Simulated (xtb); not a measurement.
# GFN1-xTB run of C2H7NSi (SMILES N/C=C/[SiH3])

Aim: ionisation and attachment energies of C2H7NSi. 

The results are computed with xtb 6.7.1.

6 further runs of the same task are left out: 6 set aside as unsound or not needed.

## 1. The system as given

The species is C2H7NSi (11 atoms), meant as a singlet with charge 0. SMILES: `N/C=C/[SiH3]`. Geometry: optimised at GFN2-xTB. This is one conformer, not always the lowest.

Bond lengths: N1–C2 1.377 Å, C2–C3 1.335 Å, C3–Si4 1.863 Å, N1–H5 1.009 Å, N1–H6 1.006 Å, C2–H7 1.082 Å, C3–H8 1.085 Å, Si4–H9 1.468 Å, Si4–H10 1.465 Å, Si4–H11 1.469 Å. Some angles: N1–C2–C3 125.3°, C2–C3–Si4 124.5°, N1–C2–H7 113.7°, C3–C2–H7 120.8°, C2–N1–H5 115.7°, C2–N1–H6 117.4°, C2–C3–H8 117.3°, Si4–C3–H8 118.1°, C3–Si4–H9 110.9°, C3–Si4–H10 109.6°.

## 2. Charged excitations at GFN1-xTB

Contents of geom.xyz:

```xyz
11
C2H7NSi
N     -1.24684900     1.42110300     1.17717000
C     -0.20245400     0.74309600     0.58975300
C     -0.32508200    -0.31023600    -0.22125400
Si     1.10470600    -1.29039500    -0.90292800
H     -2.15926200     1.24529700     0.78458800
H     -1.08459600     2.37709300     1.44688200
H      0.77312100     1.09669900     0.89556600
H     -1.33002400    -0.61912700    -0.48738100
H      1.06637400    -2.67719000    -0.42255700
H      2.36693500    -0.67146800    -0.48977400
H      1.03713300    -1.31487100    -2.37006600
```

Started as:

```
xtb --acc 1 --chrg 0 --vipea --gfn 2 -- geom.xyz > out.txt
```

Log:

```text
* xtb version 6.7.1
   ID    Z sym.   atoms
    1    7 N      1
    2    6 C      2, 3
    3   14 Si     4
    4    1 H      5-11

           -------------------------------------------------
          |                Calculation Setup                |
           -------------------------------------------------

          program call               : xtb --acc 1 --chrg 0 --vipea --gfn 2 -- geom.xyz
          coordinate file            : geom.xyz
          omp threads                :                     1

           -------------------------------------------------
          |                 G F N 1 - x T B                 |
           -------------------------------------------------

      * Hamiltonian:
        H0-scaling (s, p, d)           1.850000    2.250000    2.000000
        zeta-weighting                 0.000000
      * Dispersion:
        s8                             2.400000
        a1                             0.630000
        a2                             5.000000
        s9                             0.000000
      * Repulsion:
        kExp                           1.500000
        rExp                           1.000000
      * Coulomb:
        alpha                          2.000000
        third order                    atomic
        anisotropic                    false
      * Halogen bond correction:
        rad-scale                      1.300000
        damping                        0.440000

          ...................................................
          :                      SETUP                      :
          :.................................................:
          :  # basis functions                  36          :
          :  # atomic orbitals                  35          :
          :  # shells                           23          :
          :  # electrons                        24          :
          :  # halogen bonds                     0          :
          :  max. iterations                   250          :
          :  Hamiltonian                  GFN1-xTB          :
          :  restarted?                      false          :
          :  GBSA solvation                  false          :
          :  PC potential                    false          :
          :  electronic temp.          300.0000000     K    :
          :  accuracy                    1.0000000          :
          :  -> integral cutoff          0.2500000E+02      :
          :  -> integral neglect         0.1000000E-07      :
          :  -> SCF convergence          0.1000000E-05 Eh   :
          :  -> wf. convergence          0.2000000E-04 e    :
          :  Broyden damping             0.4000000          :
          :  net charge                          0          :
          :  unpaired electrons                  0          :
          ...................................................

 iter      E             dE          RMSdq      gap      omega  full diag
   1    -13.1604523 -0.131605E+02  0.742E+00    4.31       0.0  T
   2    -13.2134700 -0.530178E-01  0.437E+00    4.21       1.0  T
   3    -13.2127358  0.734238E-03  0.128E+00    4.36       1.0  T
   4    -13.2175032 -0.476737E-02  0.200E-01    4.28       1.0  T
   5    -13.2177117 -0.208495E-03  0.307E-02    4.28       1.0  T
   6    -13.2177158 -0.413178E-05  0.113E-02    4.28       2.7  T
   7    -13.2177162 -0.411813E-06  0.225E-03    4.28      13.4  T
   8    -13.2177162 -0.146512E-07  0.382E-04    4.28      78.9  T
   9    -13.2177162 -0.445093E-09  0.204E-04    4.28     147.9  T
  10    -13.2177162 -0.181320E-09  0.176E-05    4.28    1709.8  T
  11    -13.2177162 -0.961009E-12  0.286E-06    4.28   10541.9  T

   *** convergence criteria satisfied after 11 iterations ***

         #    Occupation            Energy/Eh            Energy/eV
      -------------------------------------------------------------
         1        2.0000           -0.7833177             -21.3152
       ...           ...                  ...                  ...
         6        2.0000           -0.5504182             -14.9776
         7        2.0000           -0.4983311             -13.5603
         8        2.0000           -0.4922046             -13.3936
         9        2.0000           -0.4594555             -12.5024
        10        2.0000           -0.4579531             -12.4615
        11        2.0000           -0.4397955             -11.9674
        12        2.0000           -0.4030750             -10.9682 (HOMO)
        13                         -0.2458608              -6.6902 (LUMO)
        14                         -0.1788413              -4.8665
        15                         -0.1630961              -4.4381
        16                         -0.1524408              -4.1481
        17                         -0.1315793              -3.5805
       ...                                ...                  ...
        35                          1.3538399              36.8399
      -------------------------------------------------------------
                  HL-Gap            0.1572142 Eh            4.2780 eV
             Fermi-level           -0.3244679 Eh           -8.8292 eV

 SCC (total)                   0 d,  0 h,  0 min,  0.034 sec
 SCC setup                      ...        0 min,  0.000 sec (  0.420%)
 Dispersion                     ...        0 min,  0.000 sec (  0.188%)
 classical contributions        ...        0 min,  0.000 sec (  0.079%)
 integral evaluation            ...        0 min,  0.004 sec ( 12.019%)
 iterations                     ...        0 min,  0.014 sec ( 41.590%)
 molecular gradient             ...        0 min,  0.015 sec ( 44.943%)
 printout                       ...        0 min,  0.000 sec (  0.710%)

         :::::::::::::::::::::::::::::::::::::::::::::::::::::
         ::                     SUMMARY                     ::
         :::::::::::::::::::::::::::::::::::::::::::::::::::::
         :: total energy             -13.044052021259 Eh    ::
         :: gradient norm              0.035837212993 Eh/a0 ::
         :: HOMO-LUMO gap              4.278016399001 eV    ::
         ::.................................................::
         :: SCC energy               -13.217716232026 Eh    ::
         :: -> electrostatic           0.018515429789 Eh    ::
         :: repulsion energy           0.176979064377 Eh    ::
         :: dispersion energy         -0.003314853609 Eh    ::
         :: halogen bond corr.         0.000000000000 Eh    ::
         :: add. restraining           0.000000000000 Eh    ::
         :: total charge              -0.000000000000 e     ::
         :::::::::::::::::::::::::::::::::::::::::::::::::::::

           -------------------------------------------------
          |        vertical delta SCC IP calculation        |
           -------------------------------------------------

 iter      E             dE          RMSdq      gap      omega  full diag
   1    -12.6660049 -0.126660E+02  0.171E+00    4.28       0.0  T
   2    -12.6764774 -0.104726E-01  0.125E+00    4.17       1.0  T
   3    -12.6911999 -0.147225E-01  0.779E-01    4.31       1.0  T
   4    -12.6925943 -0.139439E-02  0.713E-01    4.25       1.0  T
   5    -12.6975806 -0.498630E-02  0.279E-01    4.28       1.0  T
   6    -12.6990003 -0.141969E-02  0.876E-02    4.29       1.0  T
   7    -12.6991300 -0.129730E-03  0.405E-02    4.28       1.0  T
   8    -12.6991685 -0.384620E-04  0.140E-02    4.29       2.2  T
   9    -12.6991721 -0.366804E-05  0.206E-03    4.28      14.7  T
  10    -12.6991720  0.146817E-06  0.277E-03    4.28      10.9  T
  11    -12.6991721 -0.144779E-06  0.701E-04    4.28      43.0  T
  12    -12.6991721 -0.116424E-07  0.508E-05    4.28     593.6  T
  13    -12.6991721 -0.591349E-10  0.378E-06    4.28    7980.6  T
     SCC iter.                  ...        0 min,  0.017 sec
     gradient                   ...        0 min,  0.018 sec
------------------------------------------------------------------------
empirical IP shift (eV):    4.8455
delta SCC IP (eV):    9.2648
------------------------------------------------------------------------
           -------------------------------------------------
          |        vertical delta SCC EA calculation        |
           -------------------------------------------------

 iter      E             dE          RMSdq      gap      omega  full diag
   1    -13.2537018 -0.132537E+02  0.283E+00    2.47       0.0  T
   2    -13.3365072 -0.828054E-01  0.152E+00    0.92       1.0  T
   3    -13.3421795 -0.567236E-02  0.109E+00    1.01       1.0  T
   4    -13.3439036 -0.172409E-02  0.679E-01    0.76       1.0  T
   5    -13.3444854 -0.581750E-03  0.300E-01    0.83       1.0  T
   6    -13.3444649  0.204300E-04  0.123E-01    0.75       1.0  T
   7    -13.3445408 -0.758479E-04  0.274E-02    0.79       1.1  T
   8    -13.3445417 -0.904344E-06  0.673E-03    0.79       4.5  T
   9    -13.3445418 -0.904703E-07  0.399E-04    0.79      75.6  T
  10    -13.3445418 -0.532715E-09  0.169E-04    0.79     178.8  T
  11    -13.3445418 -0.935749E-10  0.901E-05    0.79     334.6  T
     SCC iter.                  ...        0 min,  0.012 sec
     gradient                   ...        0 min,  0.019 sec
------------------------------------------------------------------------
empirical EA shift (eV):    4.8455
delta SCC EA (eV):   -1.3944
------------------------------------------------------------------------
           -------------------------------------------------
          |                Property Printout                |
           -------------------------------------------------

    * Orbital Energies and Occupations

         #    Occupation            Energy/Eh            Energy/eV
      -------------------------------------------------------------
         1        2.0000           -0.5706290             -15.5276
         2        2.0000           -0.4230117             -11.5107
         3        2.0000           -0.4019802             -10.9384
         4        2.0000           -0.3905002             -10.6261
         5        2.0000           -0.3541059              -9.6357
         6        2.0000           -0.3298692              -8.9762
         7        2.0000           -0.2882814              -7.8445
         8        2.0000           -0.2845899              -7.7441
         9        2.0000           -0.2711495              -7.3784
        10        2.0000           -0.2633014              -7.1648
        11        2.0000           -0.2364352              -6.4337
        12        2.0000           -0.1797268              -4.8906
        13        1.0000           -0.0137410              -0.3739 (HOMO)
        14        0.0000            0.0152323               0.4145 (LUMO)
        15                          0.0295463               0.8040
        16                          0.0452458               1.2312
        17                          0.0575795               1.5668
        18                          0.0891679               2.4264
        19                          0.1191368               3.2419
        20                          0.1260249               3.4293
        21                          0.1265534               3.4437
        22                          0.1365067               3.7145
        23                          0.1481032               4.0301
        24                          0.1923202               5.2333
       ...                                ...                  ...
        35                          1.5406145              41.9223
      -------------------------------------------------------------
                  HL-Gap            0.0289733 Eh            0.7884 eV
             Fermi-level           -0.0479941 Eh           -1.3060 eV

  Mulliken/CM5 charges         n(s)   n(p)   n(d)
     1N    -0.48533 -0.94521   1.409  4.076  0.000
     2C    -0.03153 -0.02252   0.948  3.084  0.000
     3C    -0.24877 -0.26273   1.007  3.241  0.000
     4Si   -0.20617 -0.50281   1.230  2.334  0.642
     5H     0.16110  0.35108   0.839  0.000  0.000
     6H     0.14923  0.33914   0.851  0.000  0.000
     7H    -0.04318  0.02478   1.043  0.000  0.000
     8H    -0.01311  0.04842   1.013  0.000  0.000
     9H    -0.09999 -0.01623   1.100  0.000  0.000
    10H    -0.08205  0.00262   1.082  0.000  0.000
    11H    -0.10019 -0.01655   1.100  0.000  0.000

Wiberg/Mayer (AO) data.
largest (>0.10) Wiberg bond orders for each atom

 ---------------------------------------------------------------------------
     #   Z sym  total        # sym  WBO       # sym  WBO       # sym  WBO
 ---------------------------------------------------------------------------
     1   7 N    3.029 --     2 C    1.031     6 H    0.959     5 H    0.955
     2   6 C    3.551 --     3 C    1.344     1 N    1.031     7 H    0.966
                             4 Si   0.167
     3   6 C    3.891 --     4 Si   1.506     2 C    1.344     8 H    0.933
     4  14 Si   4.613 --     3 C    1.506    10 H    0.957    11 H    0.944
                             9 H    0.942     2 C    0.167
     5   1 H    0.992 --     1 N    0.955
     6   1 H    1.003 --     1 N    0.959
     7   1 H    1.002 --     2 C    0.966
     8   1 H    1.002 --     3 C    0.933
     9   1 H    0.991 --     4 Si   0.942
    10   1 H    0.991 --     4 Si   0.957
    11   1 H    0.991 --     4 Si   0.944
 ---------------------------------------------------------------------------

Topologies differ in total number of bonds
Writing topology from bond orders to xtbtopo.mol

 dipole moment from electron density (au)
     X       Y       Z
  -0.8367   1.1492   0.2999  total (Debye):    3.693

           -------------------------------------------------
          | TOTAL ENERGY              -13.170877581799 Eh   |
          | GRADIENT NORM               0.169520747146 Eh/α |
          | HOMO-LUMO GAP               0.788403599401 eV   |
           -------------------------------------------------

------------------------------------------------------------------------
------------------------------------------------------------------------
 total:
 * wall-time:     0 d,  0 h,  0 min,  0.143 sec
 *  cpu-time:     0 d,  0 h,  0 min,  0.074 sec
 * ratio c/w:     0.520 speedup
 SCF:
 * wall-time:     0 d,  0 h,  0 min,  0.115 sec
 *  cpu-time:     0 d,  0 h,  0 min,  0.060 sec
 * ratio c/w:     0.519 speedup
```

Standard error:

```text
normal termination of xtb
```

Wall time 0.21 s (1 thread of Intel Xeon at 2.70GHz, shared host).

## 3. Summary of results

Level: GFN1-xTB.

| quantity | value |
| --- | --- |
| total energy | -13.04405 Eh |
| dispersion energy | -8.70 kJ/mol |
| vertical ionisation energy (program's own) | 9.26 eV |
| vertical electron affinity (program's own) | -1.39 eV |
